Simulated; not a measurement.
# Hydrogen-ended nanocrystal of SiC, Si13C13H30, part 2 of 3

unnamed code, PAW.

## Step 3: HSE06 single point

in.yaml reads:

```yaml
crystal:
  lattice:
    - [18.800000, 0.000000, 0.000000]
    - [0.000000, 18.800000, 0.000000]
    - [0.000000, 0.000000, 18.800000]
  atoms:
    - { symbol: Si, position: [0.470589, 0.470631, 0.470343] }
    - { symbol: Si, position: [0.471202, 0.470849, 0.702833] }
    - { symbol: Si, position: [0.471170, 0.703108, 0.470686] }
    - { symbol: Si, position: [0.703080, 0.470793, 0.470284] }
    - { symbol: Si, position: [0.354347, 0.587251, 0.470902] }
    - { symbol: Si, position: [0.587072, 0.354267, 0.470487] }
    - { symbol: Si, position: [0.586484, 0.586302, 0.469942] }
    - { symbol: Si, position: [0.354461, 0.471050, 0.587070] }
    - { symbol: Si, position: [0.586919, 0.470892, 0.353797] }
    - { symbol: Si, position: [0.586543, 0.470339, 0.585977] }
    - { symbol: Si, position: [0.471066, 0.354278, 0.586846] }
    - { symbol: Si, position: [0.470841, 0.587189, 0.354035] }
    - { symbol: Si, position: [0.470646, 0.586432, 0.586136] }
    - { symbol: C, position: [0.297605, 0.529295, 0.529197] }
    - { symbol: C, position: [0.529163, 0.297485, 0.528761] }
    - { symbol: C, position: [0.528885, 0.529166, 0.297127] }
    - { symbol: C, position: [0.528877, 0.528745, 0.528411] }
    - { symbol: C, position: [0.413675, 0.413682, 0.530319] }
    - { symbol: C, position: [0.413863, 0.644476, 0.527507] }
    - { symbol: C, position: [0.644425, 0.413585, 0.527172] }
    - { symbol: C, position: [0.413563, 0.530570, 0.413470] }
    - { symbol: C, position: [0.413962, 0.527761, 0.644225] }
    - { symbol: C, position: [0.644326, 0.527564, 0.413070] }
    - { symbol: C, position: [0.530341, 0.413620, 0.413254] }
    - { symbol: C, position: [0.527908, 0.413598, 0.644047] }
    - { symbol: C, position: [0.527768, 0.644372, 0.413286] }
    - { symbol: H, position: [0.517064, 0.516517, 0.749777] }
    - { symbol: H, position: [0.425716, 0.425383, 0.750369] }
    - { symbol: H, position: [0.517158, 0.749783, 0.516504] }
    - { symbol: H, position: [0.425801, 0.750906, 0.425379] }
    - { symbol: H, position: [0.749982, 0.516636, 0.516008] }
    - { symbol: H, position: [0.750642, 0.425312, 0.424845] }
    - { symbol: H, position: [0.262555, 0.495964, 0.495855] }
    - { symbol: H, position: [0.262712, 0.562695, 0.562638] }
    - { symbol: H, position: [0.495747, 0.262486, 0.495449] }
    - { symbol: H, position: [0.562604, 0.262546, 0.562113] }
    - { symbol: H, position: [0.495427, 0.495836, 0.262184] }
    - { symbol: H, position: [0.562233, 0.562539, 0.262123] }
    - { symbol: H, position: [0.308427, 0.633783, 0.424610] }
    - { symbol: H, position: [0.633547, 0.308448, 0.424037] }
    - { symbol: H, position: [0.632776, 0.632399, 0.516289] }
    - { symbol: H, position: [0.379504, 0.379631, 0.496433] }
    - { symbol: H, position: [0.380470, 0.678617, 0.561943] }
    - { symbol: H, position: [0.678533, 0.380049, 0.561498] }
    - { symbol: H, position: [0.308717, 0.424690, 0.633706] }
    - { symbol: H, position: [0.633320, 0.424488, 0.307855] }
    - { symbol: H, position: [0.632768, 0.516753, 0.632074] }
    - { symbol: H, position: [0.379405, 0.496660, 0.379426] }
    - { symbol: H, position: [0.380537, 0.562183, 0.678350] }
    - { symbol: H, position: [0.678361, 0.561946, 0.379511] }
    - { symbol: H, position: [0.424755, 0.308428, 0.633423] }
    - { symbol: H, position: [0.424419, 0.633774, 0.308296] }
    - { symbol: H, position: [0.517202, 0.632554, 0.632191] }
    - { symbol: H, position: [0.496294, 0.379546, 0.379265] }
    - { symbol: H, position: [0.562338, 0.380066, 0.678063] }
    - { symbol: H, position: [0.562165, 0.678392, 0.379727] }
kpoints:
  mp_grid: { grid: [1, 1, 1] }
hamiltonian:
  xc: hse06
scf:
  occupations: { method: fermi_dirac, width: 0.01 }
output:
  forces: true
  eigenvalues: true
  populations: true
  eigenstates: { kpoints: [[0, 0, 0]], e_range: [-6.0, 6.0], localisation: true }
```

Output:

```text
Pseudopotentials: kind: paw
Functional definition: HSE06
  parameter a = 0.25
  parameter omega = 0.11/bohr
  exchange = pbe_x - a*pbe_x_sr(omega) + a*exact_x_sr(omega)
  correlation = pbe_c
Crystal: 56 atoms, lattice volume = 6644.672 Å³
Basis set: ecut = 420 eV, 130003 PW (Γ), exchange–correlation on 256×256×256 points (8 copies of the dense FFT grid, shifted against one another)
Bands: 123, of which v1, the nominal top of the filled ones, is band 67 counted from 1 (66 counted from 0)
Symmetry: 1 space group operations
Space group: P1 (ITA 1), of the structure as read, at distance tolerance 1.9e-4 Å
k-points: 1
Non-local potential: Si, projectors of the file, l = 0: 2, l = 1: 2, l = 2: 2
Non-local potential: C, projectors of the file, l = 0: 2, l = 1: 2, l = 2: 1
Non-local potential: H, projectors of the file, l = 0: 2, l = 1: 1
PAW form: soft (Blöchl's): semilocal exchange-correlation on the pseudo side does not see the compensation charge
PAW frozen core: Si, regenerated for the run's functional, and the local potential with it (the file was generated under x = pbe(κ = 0.804, μ = 0.2195149727645171), c = pbe(β = 0.06672455060314922))
PAW frozen core: C, regenerated for the run's functional, and the local potential with it (the file was generated under x = pbe(κ = 0.804, μ = 0.2195149727645171), c = pbe(β = 0.06672455060314922))
PAW one-centre angular grid: Si, 110 points (default); XC on 64 Gauss nodes
PAW one-centre angular grid: C, 110 points (default); XC on 64 Gauss nodes
PAW one-centre angular grid: H, 110 points (default); XC on 64 Gauss nodes
Initial density: superposition of atomic densities (neutral atoms: chi_scale 0, normalization atom), corrected by the library's trained network
Initial wavefunctions: pseudopotential atomic-orbital guess
Functional: x = pbe(κ = 0.804, μ = 0.2195149727645171), c = pbe(β = 0.06672455060314922), warm-up for x = pbe(κ = 0.804, μ = 0.2195149727645171) + 0.25 (exact − pbe) at short range (hse, ω = 0.20786987370883472 Å⁻¹), c = pbe(β = 0.06672455060314922); HSE06 as pw.x's `hse` composes it (authors' and Libxc's form: `xc: wpbeh`)
SCF iter   1: F=—  HF=-12010.751425 eV  |F-HF|=—  |Δ(HF+E_count)|=         —  Δρ=1.41e-3  dr2=2.13e-1  ethr=1.77e-3  ⟨swp⟩=18.0  Hψ=1075  notcnv=0
preconditioner: auto → none  [insulator: Δε(μ)=4.784 eV  Ē_g=11.018 eV  σ=0.010 eV  W_gap=1.00  n_scr=340 (ndim 8)  ℏωp=5.3 eV  f_vac=0.861  D(μ)=0.00/eV (n_scr^D=0)]
SCF iter   2: F=—  HF=-12010.762619 eV  |F-HF|=—  |Δ(HF+E_count)|=   1.12e-2  Δρ=6.25e-4  dr2=8.27e-2  ethr=1.59e-4  ⟨swp⟩=7.0  Hψ=458  notcnv=0
iter 3 solved again at ethr=5.88e-6 eV; its pass at ethr=6.17e-5 eV (dr2=7.88e-3 eV) is discarded
SCF iter   3: F=—  HF=-12010.750597 eV  |F-HF|=—  |Δ(HF+E_count)|=   1.20e-2  Δρ=2.96e-4  dr2=7.99e-3  ethr=5.88e-6  ⟨swp⟩=8.0  Hψ=718  notcnv=0
SCF iter   4: F=-12010.758582 eV  HF=-12010.757079 eV  |F-HF|=1.50e-3  |Δ(HF+E_count)|=   6.48e-3  Δρ=1.07e-4  dr2=1.07e-3  ethr=5.88e-6  ⟨swp⟩=11.0  Hψ=520  notcnv=0
SCF 1 stopped early in 4 iterations: F = -12010.758582 eV  dr2 = 1.07e-3
Initial density: handed on by an earlier stage of this run
Initial wavefunctions: those handed on with the density
Functional: x = pbe(κ = 0.804, μ = 0.2195149727645171) + 0.25 (exact − pbe) at short range (hse, ω = 0.20786987370883472 Å⁻¹), c = pbe(β = 0.06672455060314922); HSE06 as pw.x's `hse` composes it (authors' and Libxc's form: `xc: wpbeh`)
Exchange kernel: α = 0.2500, screened, ω = 0.2079 Å⁻¹, Wigner–Seitz truncation, v(0) = 1043.9054 eV·Å³, q-mesh 1×1×1, nearest image of the exchange supercell L = 18.80 Å, pair-density grid 90×90×90, without the augmentation charges, whose exchange is taken in its separable form (sized by the pseudopotential files, 125×125×125 at the most)
Frozen-core exchange: fock
SCF iter   1: F=—  HF=-12019.729763 eV  |F-HF|=—  |Δ(HF+E_count)|=         —  Δρ=1.17e-3  dr2=5.54e-2  ethr=7.96e-6  ⟨swp⟩=20.0  Hψ=929  notcnv=2
preconditioner: auto → none  [insulator: Δε(μ)=5.905 eV  Ē_g=12.495 eV  σ=0.010 eV  W_gap=1.00  n_scr=340 (ndim 8)  ℏωp=5.3 eV  f_vac=0.870  D(μ)=0.00/eV (n_scr^D=0)]
SCF iter   2: F=—  HF=-12019.712340 eV  |F-HF|=—  |Δ(HF+E_count)|=   1.74e-2  Δρ=5.40e-4  dr2=1.16e-2  ethr=7.96e-6  ⟨swp⟩=20.0  Hψ=701  notcnv=1  defer=2
SCF iter   3: F=—  HF=-12019.742437 eV  |F-HF|=—  |Δ(HF+E_count)|=   3.01e-2  Δρ=1.47e-4  dr2=1.36e-3  ethr=6.61e-6  ⟨swp⟩=14.0  Hψ=576  notcnv=0  defer=3
SCF iter   4: F=—  HF=-12019.742060 eV  |F-HF|=—  |Δ(HF+E_count)|=   3.77e-4  Δρ=3.38e-5  dr2=1.77e-4  ethr=9.47e-7  ⟨swp⟩=5.0  Hψ=303  notcnv=0  defer=2
SCF iter   5: F=—  HF=-12019.742349 eV  |F-HF|=—  |Δ(HF+E_count)|=   2.89e-4  Δρ=2.17e-5  dr2=2.78e-5  ethr=1.10e-7  ⟨swp⟩=9.0  Hψ=493  notcnv=0  defer=1
SCF iter   6: F=-12019.742342 eV  HF=-12019.742342 eV  |F-HF|=5.97e-7  |Δ(HF+E_count)|=   6.41e-6  Δρ=5.58e-6  dr2=3.65e-6  ethr=1.93e-8  ⟨swp⟩=5.0  Hψ=206  notcnv=0  defer=1
SCF 2 stopped early in 6 iterations: F = -12019.742342 eV  dr2 = 3.65e-6
  Residual-converged pass: ⟨swp⟩=4.0  Hψ=317  notcnv=0  max |occ|·‖R‖ = 4.9e-6 eV (tolerance 6.7e-6 eV)  dr2=3.56e-6  dr2_onsite=2.57e-8  max |Δocc| = 0.0e0
hybrid outer 1: dexx = +3.659e-2 eV, tail = 1.92e-5 eV
SCF iter   1: F=—  HF=-12019.742053 eV  |F-HF|=—  |Δ(HF+E_count)|=         —  Δρ=5.86e-6  dr2=4.02e-6  ethr=7.16e-8  ⟨swp⟩=20.0  Hψ=610  notcnv=2
preconditioner: auto → none  [insulator: Δε(μ)=5.930 eV  Ē_g=12.502 eV  σ=0.010 eV  W_gap=1.00  n_scr=340 (ndim 8)  ℏωp=5.3 eV  f_vac=0.873  D(μ)=0.00/eV (n_scr^D=0)]
SCF iter   2: F=—  HF=-12019.742051 eV  |F-HF|=—  |Δ(HF+E_count)|=   1.46e-6  Δρ=1.76e-6  dr2=2.38e-7  ethr=2.87e-9  ⟨swp⟩=5.0  Hψ=233  notcnv=0  defer=1
SCF iter   3: F=—  HF=-12019.742052 eV  |F-HF|=—  |Δ(HF+E_count)|=   2.36e-7  Δρ=1.07e-6  dr2=7.27e-8  ethr=1.53e-10  ⟨swp⟩=9.0  Hψ=484  notcnv=0  defer=2
SCF iter   4: F=-12019.742052 eV  HF=-12019.742052 eV  |F-HF|=2.00e-8  |Δ(HF+E_count)|=   1.23e-8  Δρ=2.85e-7  dr2=3.85e-9  ethr=5.09e-11  ⟨swp⟩=9.0  Hψ=425  notcnv=0  defer=2
SCF 3 converged in 4 iterations: F = -12019.742052 eV  dr2 = 3.85e-9
  Residual-converged pass: ⟨swp⟩=3.0  Hψ=233  notcnv=0  max |occ|·‖R‖ = 2.0e-6 eV (tolerance 2.4e-6 eV)  dr2=3.97e-9  dr2_onsite=1.17e-10  max |Δocc| = 0.0e0
[... from here the SCF cycle lines were not kept, up to the last twenty ...]
hybrid outer 2: dexx = +2.669e-7 eV, tail = 8.91e-9 eV, Δε = 1.52e-3 eV (about 4.17e-5 eV left of the loop's levels), ΔF = 2.39e-3 eV/Å (tail 1.98e-4)
NSCF: frozen V_eff on 1 k-points
hybrid SCF converged: 2 outer / 10 inner (+4 warm-up), last move |dexx| = 2.67e-7 eV, tail = 8.91e-9 eV
Stability not checked: this state was not tested for a lower state beside it, because the functional holds exact exchange (a hybrid, or Hartree-Fock), whose exchange loop this test does not read (fock_operator; see scf.lower_state_search)
Free energy (F): -12019.742052 eV
Harris-Foulkes:  -12019.742052 eV  (|F-HF|=2.00e-8)
Internal energy: -12019.742052 eV  (E = F + TS)
E sigma→0 (E₀):  -12019.742052 eV
Fermi energy:    -3.314808 eV
--- Per-component energies (eV) ---
  E_band       = -1501.679524
  E_kinetic    = 2149.527614
  E_local      = -35237.115629  (includes V_loc(G=0)·N_el)
  E_nonlocal   = 712.388307
  E_hartree    = 16462.366906
  E_xc         = -1321.241011
  E_vxc        = -1410.788341  (∫ρ·V_xc dr)
  E_exx        = -250.970625  (= α·E_x^exact, valence–valence)
  E_paw        = -8036.386956  (= ΣΔE_a)
  E_vpaw       = -138.443946  (= ΣTr[D̂ρ^β])
  E_aug_tail   = -0.038135  (compensation charges beyond the density's cutoff)
  E_ewald      = 13502.719828
  E_core_change = -0.992350  (= ΣΔE_core)
  E_smearing   = -0.000000  (= −TS)
  E_closure    = 0.000000  (closes the sum)
  Σ components = -12019.742052   (vs F -12019.742052, Δ=0.00e0)
--- Forces (eV/Å), atoms counted from 1 ---
  atom   1  Si    -0.02896399    -0.02883357    -0.02973645
  atom   2  Si    -0.00079639    -0.00021752     0.22210944
  atom   3  Si    -0.00067619     0.22398132    -0.00079795
  atom   4  Si     0.22070724    -0.00122222    -0.00047174
  atom   5  Si    -0.14870573     0.10552665    -0.09616976
  atom   6  Si     0.10485362    -0.14912831    -0.09463405
  atom   7  Si     0.12331772     0.12399443     0.05530856
  atom   8  Si    -0.14557242    -0.09406345     0.10701047
  atom   9  Si     0.10471503    -0.09383315    -0.14845075
  atom  10  Si     0.12440153     0.05828888     0.12059524
  atom  11  Si    -0.09558208    -0.14669919     0.10563439
  atom  12  Si    -0.09543752     0.10402819    -0.14739049
  atom  13  Si     0.05985889     0.12008791     0.12190271
  atom  14  C     -0.27609680    -0.00503698    -0.00737646
  atom  15  C     -0.00577135    -0.27989417    -0.00547511
  atom  16  C     -0.00786233    -0.00779918    -0.27925498
  atom  17  C      0.00785144     0.00704894     0.00858479
  atom  18  C     -0.12555964    -0.12436981    -0.12231699
  atom  19  C     -0.10990513     0.13124807     0.12681809
  atom  20  C      0.13212834    -0.11057351     0.12357690
  atom  21  C     -0.12540941    -0.12119196    -0.12582594
  atom  22  C     -0.11120635     0.12463484     0.13052748
  atom  23  C      0.13156080     0.12582956    -0.11085738
  atom  24  C     -0.12425617    -0.12495675    -0.12371272
  atom  25  C      0.12527934    -0.11198947     0.12955021
  atom  26  C      0.12322870     0.12883110    -0.10998568
  atom  27  H     -0.13000491    -0.12861699    -0.11636342
  atom  28  H      0.13039290     0.13068025    -0.11759723
  atom  29  H     -0.13112833    -0.11373951    -0.12952140
  atom  30  H      0.12915216    -0.11968009     0.13018599
  atom  31  H     -0.11390157    -0.12962821    -0.12895564
  atom  32  H     -0.11806439     0.13002965     0.12965980
  atom  33  H      0.18699069     0.17519847     0.17603004
  atom  34  H      0.19448143    -0.17842479    -0.17854214
  atom  35  H      0.17634132     0.18750250     0.17624850
  atom  36  H     -0.17892318     0.19289638    -0.17828027
  atom  37  H      0.17667145     0.17598611     0.18728722
  atom  38  H     -0.17679266    -0.17781723     0.19364578
  atom  39  H      0.11554936    -0.13601866     0.13231628
  atom  40  H     -0.13716991     0.11384119     0.13289035
  atom  41  H     -0.12544517    -0.12478258    -0.13815826
  atom  42  H      0.18732457     0.18649078     0.18514847
  atom  43  H      0.17841509    -0.18987671    -0.18530341
  atom  44  H     -0.18847890     0.17867396    -0.18442726
  atom  45  H      0.11286816     0.13311009    -0.13756422
  atom  46  H     -0.13680591     0.13279819     0.11530297
  atom  47  H     -0.12468188    -0.13894279    -0.12457782
  atom  48  H      0.18780069     0.18638476     0.18725904
  atom  49  H      0.17888213    -0.18681485    -0.18873737
  atom  50  H     -0.18892689    -0.18548183     0.18101641
  atom  51  H      0.13169958     0.11444624    -0.13654109
  atom  52  H      0.13317658    -0.13716356     0.11466230
  atom  53  H     -0.13946468    -0.12458320    -0.12373895
  atom  54  H      0.18796531     0.18656321     0.18574322
  atom  55  H     -0.18681711     0.18131892    -0.18946328
  atom  56  H     -0.18758421    -0.18840184     0.18082370
  max |Σ_I F_I| component: 3.90e-4 eV/Å
--- Band table (eV) ---
  k-point 0: bands = ["-20.5305", "-19.5437", "-19.5436", "-18.8735", "-18.5324", "-18.5324", "-18.2878", "-18.0844", "-18.0842", "-17.6075", "-17.5033", "-17.5030", "-17.4443", "-13.2715", "-13.0865", "-13.0858", "-12.9966", "-12.9955", "-12.9724", "-12.7836", "-12.7259", "-12.7127", "-12.7122", "-12.1829", "-12.1821", "-11.2431", "-10.8959", "-10.8956", "-10.6682", "-10.6679", "-10.5040", "-10.0610", "-9.9632", "-9.9631", "-9.6739", "-9.4480", "-9.4388", "-9.4383", "-9.3848", "-9.3845", "-9.0171", "-8.9706", "-8.9702", "-8.5894", "-8.4576", "-8.4570", "-8.2933", "-8.2616", "-8.2607", "-7.9582", "-7.8722", "-7.8717", "-7.8168", "-7.5366", "-7.5362", "-7.2530", "-7.2208", "-7.1582", "-7.1570", "-6.7726", "-6.7724", "-6.7288", "-6.7283", "-6.7034", "-6.5078", "-6.2804", "-6.2797", "-0.3498", "-0.3492", "-0.3033", "0.0800", "0.3547", "0.4352", "0.4354", "0.5568", "0.5569", "0.6543", "0.6546", "0.7916", "0.8502", "0.8528", "0.9782", "0.9923", "0.9925", "1.0560", "1.0592", "1.0593", "1.1102", "1.1106", "1.1743", "1.1856", "1.1862", "1.3216", "1.3459", "1.3460", "1.3877", "1.4106", "1.4111", "1.4317", "1.5745", "1.5746", "1.6146", "1.6783", "1.6813", "1.6816", "1.7260", "1.7264", "1.7848", "1.7952", "1.7958", "1.8116", "1.9291", "1.9293", "2.0059", "2.0228", "2.1066", "2.1566", "2.1567", "2.1664", "2.1667", "2.1866", "2.2341", "2.2743"]
--- Löwdin populations: 56 sites ---
  site symbol       q [e]
     0     Si      2.8891
     1     Si      3.1442
     2     Si      3.1442
     3     Si      3.1442
     4     Si      2.9906
     5     Si      2.9906
     6     Si      3.0219
     7     Si      2.9907
     8     Si      2.9905
     9     Si      3.0219
    10     Si      2.9906
    11     Si      2.9906
    12     Si      3.0219
    13      C      4.8712
    14      C      4.8713
    15      C      4.8713
    16      C      5.0309
    17      C      4.9616
    18      C      4.9579
    19      C      4.9580
    20      C      4.9615
    21      C      4.9579
    22      C      4.9580
    23      C      4.9616
    24      C      4.9579
    25      C      4.9579
    26      H      1.1011
    27      H      1.1013
    28      H      1.1013
    29      H      1.1012
    30      H      1.1012
    31      H      1.1013
    32      H      0.7881
    33      H      0.7872
    34      H      0.7881
    35      H      0.7872
    36      H      0.7882
    37      H      0.7872
    38      H      1.1113
    39      H      1.1113
    40      H      1.1076
    41      H      0.7927
    42      H      0.7838
    43      H      0.7838
    44      H      1.1112
    45      H      1.1113
    46      H      1.1076
    47      H      0.7927
    48      H      0.7839
    49      H      0.7839
    50      H      1.1112
    51      H      1.1113
    52      H      1.1076
    53      H      0.7927
    54      H      0.7838
    55      H      0.7838
  spilling = 0.014829 (of n_electrons = 134.000000)
```

Wall time 62 s (1 × data-centre GPU with 2 threads, shared host); peak host memory 6.4 GiB.

Spacing of the frontier levels at the Γ point alone: 5.93 eV (-6.280 to -0.350 eV).

Frontier states and how far they spread:

```
level (eV)  spin  filling  atoms sharing it  main element  its share  largest atom
     -0.42  both     2.00              17.1             H       0.44    C17 (0.16)
     -0.23  both     2.00              27.6             C       0.48             –
      0.00  both     2.00              23.0             C       0.49    C18 (0.11)
      0.00  both     2.00              23.0             C       0.49    C21 (0.11)
      5.93  both     0.00              41.8             H       0.46             –
      5.93  both     0.00              41.8             H       0.46             –
      5.98  both     0.00              47.1             H       0.55             –
      6.36  both     0.00              29.6             H       0.81             –
```

The largest force by HSE06 is 0.32 eV/Å, on H48: the geometry is not this level's minimum.

(Part 2 of 3 ends here.)
